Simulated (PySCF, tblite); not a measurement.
# C6H9GeNS: geometry, infrared bands and NMR shifts

Aim: predict the infrared bands and NMR shifts of C6H9GeNS (`CSC1=[CH][GeH2][C@H](C#N)C1`).

The runs use tblite 0.8.0 and PySCF 2.14.0, with density-fitted response routines of our own; the level of theory stands in each step. All values are computed, except where a source is named. Atoms count from 0, in the outputs and in this text.

### 1 The molecule as given

18 atoms, charge 0, multiplicity 1; geometry from: force field or distance geometry start.

Bonds of the start (Å): C0–S1 1.81, S1–C2 1.81, C2–C3 1.34, C3–Ge4 1.94, Ge4–C5 1.97, C5–C6 1.45, C6–N7 1.16, C5–C8 1.48, C8–C2 1.43, C0–H9 1.11, C0–H10 1.10, C0–H11 1.11, C3–H12 1.08, Ge4–H13 1.53, Ge4–H14 1.53, C5–H15 1.11, C8–H16 1.11, C8–H17 1.13.

### 2 Optimising the geometry with GFN2-xTB

What the job is given:

```
{"job": {"kind": "relax", "xc": "GFN2-xTB", "basis": "xTB"}, "charge": 0, "multiplicity": 1}
C      3.416000    -0.461000    -0.567600
S      1.994200    -1.311700     0.161000
C      0.466100    -0.384400    -0.097500
C      0.476900     0.773600    -0.769800
Ge    -1.336400     1.466100    -0.845500
C     -2.009200    -0.319700    -0.366000
C     -3.207100    -0.236700     0.441600
N     -4.169100    -0.186700     1.088100
C     -0.821700    -0.804800     0.362500
H      3.665100     0.381300     0.113400
H      3.243600    -0.132400    -1.599700
H      4.276500    -1.168700    -0.534200
H      1.316500     1.298600    -1.199900
H     -1.734000     1.900400    -2.254800
H     -1.561800     2.498100     0.265600
H     -2.218000    -0.862100    -1.313400
H     -0.864400    -1.917700     0.390500
H     -0.942000    -0.526200     1.449300
```

Started as:

```console
$ OMP_NUM_THREADS=1 python probes_run.py task.json out
```

The driver reads the jobs from task.json and runs them one after another.

The program printed:

```text
step      E/eV     max force
  0    -691.83733    4.699
  1    -692.13182    4.724
  2    -692.03976    6.304
  3    -692.26941    0.890
  4    -692.29976    0.505
  5    -692.33410    1.130
  6    -692.36852    0.625
  7    -692.38818    0.392
  8    -692.41416    0.468
  9    -692.43044    0.507
 10    -692.44408    0.310
 11    -692.45297    0.198
 12    -692.45852    0.187
 13    -692.46198    0.197
 14    -692.46517    0.120
 15    -692.46854    0.138
 16    -692.47123    0.109
 17    -692.47272    0.101
 18    -692.47370    0.078
 19    -692.47486    0.094
 20    -692.47613    0.095
 21    -692.47703    0.071
 22    -692.47756    0.063
 23    -692.47801    0.055
 24    -692.47865    0.085
 25    -692.47941    0.081
 26    -692.48010    0.071
 27    -692.48065    0.069
 28    -692.48126    0.082
 29    -692.48209    0.121
 30    -692.48308    0.115
 31    -692.48395    0.076
 32    -692.48461    0.061
 33    -692.48522    0.068
 34    -692.48591    0.076
 35    -692.48660    0.061
 36    -692.48713    0.050
 37    -692.48754    0.051
 38    -692.48795    0.054
 39    -692.48833    0.043
 40    -692.48863    0.034
 41    -692.48882    0.030
 42    -692.48896    0.029
 43    -692.48910    0.029
 44    -692.48925    0.026
 45    -692.48942    0.033
 46    -692.48962    0.044
 47    -692.48985    0.044
 48    -692.49013    0.044
 49    -692.49043    0.039
 50    -692.49072    0.037
 51    -692.49096    0.040
 52    -692.49114    0.029
 53    -692.49128    0.029
 54    -692.49144    0.033
 55    -692.49159    0.031
 56    -692.49171    0.027
 57    -692.49181    0.027
 58    -692.49192    0.031
 59    -692.49206    0.034
 60    -692.49220    0.028
 61    -692.49230    0.018
 62    -692.49236    0.016
 63    -692.49241    0.018
 64    -692.49247    0.019
 65    -692.49252    0.014
 66    -692.49255    0.013
 67    -692.49257    0.014
 68    -692.49260    0.013
 69    -692.49263    0.014
 70    -692.49267    0.016
 71    -692.49272    0.019
 72    -692.49278    0.020
 73    -692.49284    0.018
 74    -692.49290    0.018
 75    -692.49297    0.019
 76    -692.49304    0.027
 77    -692.49313    0.026
 78    -692.49320    0.018
 79    -692.49328    0.019
 80    -692.49338    0.028
 81    -692.49351    0.037
 82    -692.49368    0.033
 83    -692.49386    0.026
 84    -692.49401    0.026
 85    -692.49416    0.031
 86    -692.49431    0.031
 87    -692.49443    0.024
 88    -692.49453    0.024
 89    -692.49462    0.023
 90    -692.49469    0.029
 91    -692.49475    0.021
 92    -692.49479    0.012
 93    -692.49481    0.012
 94    -692.49483    0.015
 95    -692.49486    0.016
 96    -692.49488    0.011
 97    -692.49490    0.009
```

Hardware: 1 thread of Arm Neoverse V1, shared host.

The steps of the relaxation: (not every step is listed) (the energy doesn't fall at every step)

```tsv
step	energy from step 0 (eV)	largest force (eV/Å)
0	0.0000	4.6991
1	-0.2945	4.7241
2	-0.2024	6.3039
3	-0.4321	0.8898
4	-0.4624	0.5054
5	-0.4968	1.1302
6	-0.5312	0.6248
7	-0.5509	0.3921
8	-0.5768	0.4681
16	-0.6339	0.1094
24	-0.6413	0.0846
32	-0.6473	0.0610
40	-0.6513	0.0344
48	-0.6528	0.0436
56	-0.6544	0.0269
64	-0.6551	0.0188
72	-0.6555	0.0201
80	-0.6561	0.0276
88	-0.6572	0.0241
92	-0.6575	0.0119
93	-0.6575	0.0118
94	-0.6575	0.0149
95	-0.6575	0.0156
96	-0.6576	0.0107
97	-0.6576	0.0091
```

Close pairs (by a distance rule), those that changed most:

```tsv
bond	before (Å)	after (Å)	change (Å)
C2–C8	1.431	1.506	+0.075
C5–C8	1.475	1.538	+0.063
S1–C2	1.806	1.755	-0.051
Ge4–C5	1.968	2.011	+0.044
C8–H17	1.128	1.095	-0.034
C0–H11	1.115	1.086	-0.029
Ge4–H14	1.533	1.505	-0.029
C0–H9	1.111	1.086	-0.025
```

The next job starts from the end point, and lists it.

### 3 Infrared spectrum with GFN2-xTB

What the job is given:

```
{"job": {"kind": "ir", "xc": "GFN2-xTB", "basis": "xTB"}, "charge": 0, "multiplicity": 1}
C      3.293757    -0.421719    -0.470852
S      1.899525    -1.403807     0.144491
C      0.512231    -0.384815    -0.196397
C      0.519546     0.810660    -0.790782
Ge    -1.278778     1.520519    -0.919554
C     -1.988294    -0.267347    -0.331951
C     -3.082243    -0.174923     0.579148
N     -3.944572    -0.074912     1.325794
C     -0.779560    -0.980481     0.298189
H      3.347854     0.518443     0.070190
H      3.179313    -0.254494    -1.537842
H      4.183984    -1.012634    -0.279423
H      1.416476     1.291643    -1.137147
H     -1.746299     1.914963    -2.296591
H     -1.607018     2.654541     0.013103
H     -2.326378    -0.808765    -1.221160
H     -0.799414    -2.052461     0.087728
H     -0.808890    -0.868093     1.386637
```

The program printed:

```text
mode    cm-1     km/mol
  1      34.7      1.15
  2      74.9      6.23
  3      98.7      4.37
  4     127.8      0.58
  5     168.2      0.82
  6     202.0      1.65
  7     208.6      0.12
  8     293.0     20.05
  9     299.9      0.96
 10     377.9      7.79
 11     403.3      8.48
 12     429.2     20.10
 13     437.5      7.31
 14     516.9     28.40
 15     548.5      8.76
 16     593.9    172.37
 17     615.0     27.52
 18     712.3     55.02
 19     732.1     22.39
 20     736.3     23.24
 21     801.9     16.99
 22     838.9    322.58
 23     912.6      6.14
 24     940.0      1.07
 25     950.1      4.92
 26     991.6     18.11
 27    1014.3     40.85
 28    1061.9      4.86
 29    1097.8     39.40
 30    1156.4     21.24
 31    1178.2     28.01
 32    1250.5     14.25
 33    1300.0      0.26
 34    1312.3      1.28
 35    1447.6      6.93
 36    1448.6      8.57
 37    1463.4      9.97
 38    1593.0    170.12
 39    1935.3    305.74
 40    1993.6    450.77
 41    2390.7    340.89
 42    2913.6     14.70
 43    2944.2     17.93
 44    2972.9     24.96
 45    3027.7      2.33
 46    3034.8      6.87
 47    3058.5      1.97
 48    3110.3     24.87
```

Hardware: 1 thread of Arm Neoverse V1, shared host.

The strongest bands and the atoms that carry them (share of the mass-weighted mode):

```tsv
cm⁻¹	km/mol	atoms
594	172.4	H14 45 %, H13 44 %
712	55.0	C3 66 %, H12 13 %
839	322.6	H13 50 %, H14 47 %
1014	40.9	C5 32 %, C8 17 %, C2 12 %, H12 11 %
1593	170.1	C2 57 %, C3 38 %
1935	305.7	H13 64 %, H14 35 %
1994	450.8	H14 64 %, H13 35 %
2391	340.9	C6 60 %, N7 39 %
```

### 4 Nuclear shieldings: PBE0/pcSseg-1

Same as in step 3 but for these lines:

```diff
@@ -1,2 +1,2 @@
-{"job": {"kind": "ir", "xc": "GFN2-xTB", "basis": "xTB"}, "charge": 0, "multiplicity": 1}
+{"job": {"kind": "nmr", "xc": "PBE0", "basis": "pcSseg-1"}, "charge": 0, "multiplicity": 1}
 C      3.293757    -0.421719    -0.470852
```

Level: GIAO PBE0/pcSseg-1 NMR shielding, non-relativistic, gas phase.

The program printed:

```text
coarse grid: 72184 points
cycle   1  E = -2762.8447295077  dE =  5.804e-01  |g| = 9.743e-01  |ddm| = 4.239e+00
cycle   2  E = -2762.6887023294  dE =  1.560e-01  |g| = 1.264e+00  |ddm| = 1.531e+00
cycle   3  E = -2762.9148987516  dE = -2.262e-01  |g| = 3.985e-01  |ddm| = 1.171e+00
cycle   4  E = -2762.9475402604  dE = -3.264e-02  |g| = 8.795e-02  |ddm| = 3.145e-01
cycle   5  E = -2762.9487557275  dE = -1.215e-03  |g| = 1.973e-02  |ddm| = 8.331e-02
cycle   6  E = -2762.9488521842  dE = -9.646e-05  |g| = 7.345e-03  |ddm| = 3.202e-02
cycle   7  E = -2762.9488646251  dE = -1.244e-05  |g| = 2.080e-03  |ddm| = 8.847e-03
cycle   8  E = -2762.9488655382  dE = -9.131e-07  |g| = 7.145e-04  |ddm| = 2.302e-03
final grid: 151376 points
cycle   9  E = -2762.9488944308  dE =  1.732e-07  |g| = 1.177e-03  |ddm| = 2.592e-03
cycle  10  E = -2762.9488936682  dE =  7.626e-07  |g| = 2.132e-03  |ddm| = 3.013e-03
cycle  11  E = -2762.9488947644  dE = -1.096e-06  |g| = 1.958e-04  |ddm| = 1.899e-03
cycle  12  E = -2762.9488947733  dE = -8.885e-09  |g| = 3.117e-05  |ddm| = 1.917e-04
cycle  13  E = -2762.9488947735  dE = -1.864e-10  |g| = 1.020e-05  |ddm| = 3.280e-05
converged SCF energy = -2762.9488947735

GIAO shielding tensors (ppm)
atom      isotropic    diamagn.    paramagn.     s11        s22        s33       span
  0 C      166.850     252.406     -85.556    157.308    160.266    182.975     25.668
  1 S      448.216    1057.393    -609.177    228.815    424.175    691.659    462.844
  2 C       17.634     262.818    -245.184    -91.309     26.530    117.682    208.991
  3 C       76.122     256.298    -180.176    -13.249     75.958    165.656    178.905
  4 Ge    1396.748    2754.074   -1357.327   1253.369   1391.197   1545.678    292.309
  5 C      175.783     251.294     -75.511    157.634    176.687    193.029     35.395
  6 C       60.715     257.961    -197.247    -59.748    -54.015    295.907    355.655
  7 N      -26.658     339.543    -366.201   -194.960   -172.347    287.333    482.293
  8 C      141.430     246.921    -105.491    109.406    142.049    172.836     63.431
  9 H       29.331      31.293      -1.962     24.598     27.248     36.147     11.549
 10 H       29.368      30.756      -1.388     24.643     27.253     36.208     11.564
 11 H       29.445      27.973       1.473     24.250     26.373     37.714     13.465
 12 H       26.527      34.844      -8.317     22.665     26.693     30.223      7.558
 13 H       26.730      28.431      -1.701     20.383     21.128     38.679     18.296
 14 H       26.649      28.646      -1.997     20.581     21.343     38.023     17.442
 15 H       29.377      28.534       0.843     25.550     26.306     36.276     10.727
 16 H       28.680      30.404      -1.724     22.433     30.018     33.589     11.156
 17 H       28.727      30.971      -2.243     23.503     29.603     33.075      9.573
```

Run time: 1.8 min. Hardware: 1 thread of Arm Neoverse V1, shared host; peak memory 1.1 GiB.

The references, computed at this level on geometries of the same kind, shield at (ppm): 1H TMS 31.72, 13C TMS 186.9, 15N NH3 267.7, 33S CS2 504, 73Ge GeMe4 1331. Their shielding less the atom's gives the shift. The references are single molecules in the gas phase, so shifts against H2O, NH3, PH3, H3PO4 or CFCl3 are not on the usual liquid scales and can be off by tens of ppm. Atoms listed in one row are averaged.

```tsv
atoms	environment	σ (ppm)	δ (ppm)
C2	fully substituted alkene carbon	17.6	169.3
C6	nitrile carbon	60.7	126.2
C3	alkene CH	76.1	110.8
C8	allylic sp3 CH2	141.4	45.5
C0	methyl carbon bonded to S	166.8	20.1
C5	sp3 CH bonded to Ge, α to a nitrile	175.8	11.1
H12	hydrogen on an alkene CH	26.53	5.19
H14	hydrogen on a germanium bonded to 2 C, in a 5-membered ring	26.65	5.07
H13	hydrogen on a germanium bonded to 2 C, in a 5-membered ring	26.73	4.99
H16	hydrogen on an allylic sp3 CH2	28.68	3.04
H17	hydrogen on an allylic sp3 CH2	28.73	2.99
H15	hydrogen on an sp3 CH bonded to Ge, α to a nitrile	29.38	2.34
H9, H10, H11	hydrogen on a methyl carbon bonded to S	29.38	2.34
S1	sulfide sulfur	448	56
Ge4	germanium bonded to 2 C, 2 H, in a 5-membered ring	1397	-66
N7	nitrile nitrogen	-26.7	294.4
```

Charges from the same density, by scheme (e):

```tsv
atoms	Mulliken	IAO	Hirshfeld	ESP fit
C0	-0.40	-0.51	-0.11	-0.39
S1	0.10	0.17	0.04	-0.13
C2	-0.36	-0.08	-0.01	0.06
C3	-0.34	-0.46	-0.18	-0.37
Ge4	0.61	0.67	0.36	0.36
C5	-0.58	-0.38	-0.08	-0.05
C6	0.15	0.14	0.07	0.28
N7	-0.25	-0.27	-0.25	-0.47
C8	-0.02	-0.26	-0.07	-0.22
```

Mayer bond orders: C0–S1 1.01, S1–C2 1.09, C2–C3 1.70, C3–Ge4 0.90, Ge4–C5 0.82, C5–C6 0.98, C6–N7 3.06, C5–C8 0.95, C8–C2 1.02.

Ring of atoms C2, C3, Ge4, C5, C8: NICS(0) -3.4, NICS(1) -3.5, NICS(1)zz -0.9 ppm (means of both faces).

### 5 What came out

| quantity | value |
| --- | --- |
| strongest single infrared mode (GFN2-xTB) | 1994 cm⁻¹, 451 km/mol |
| zero-point energy (GFN2-xTB) | 79.7 kcal/mol |
| 13C shifts against TMS (PBE0/pcSseg-1) | 169.3, 126.2, 110.8, 45.5, 20.1, 11.1 ppm |
| 1H shifts against TMS (PBE0/pcSseg-1, means over atoms taken as alike) | 5.19, 5.07, 4.99, 3.04, 2.99, 2.34, 2.34 ppm |
| 33S shifts against CS2 (PBE0/pcSseg-1) | 56 ppm |
| 73Ge shifts against GeMe4 (PBE0/pcSseg-1) | -66 ppm |
| 15N shifts against NH3 (PBE0/pcSseg-1) | 294.4 ppm |

In words: Relaxing lowered the energy by 0.658 eV in 97 steps; the close pair that moved most is C2–C8, from 1.431 to 1.506 Å. No mode is imaginary among the 48: a minimum at this level. The strongest single mode, at 1994 cm⁻¹, moves mainly H14 and H13. GFN2-xTB is a fitted tight-binding method: band positions and strengths are rough. Its intensities can rank the bands wrongly. The most deshielded hydrogen is H12 (hydrogen on an alkene CH), at 5.19 ppm: a vinylic proton, deshielded by the sp2 carbon and the C=C anisotropy. Spin-orbit coupling is left out, which matters for shieldings and couplings at and beside the heavy atoms.
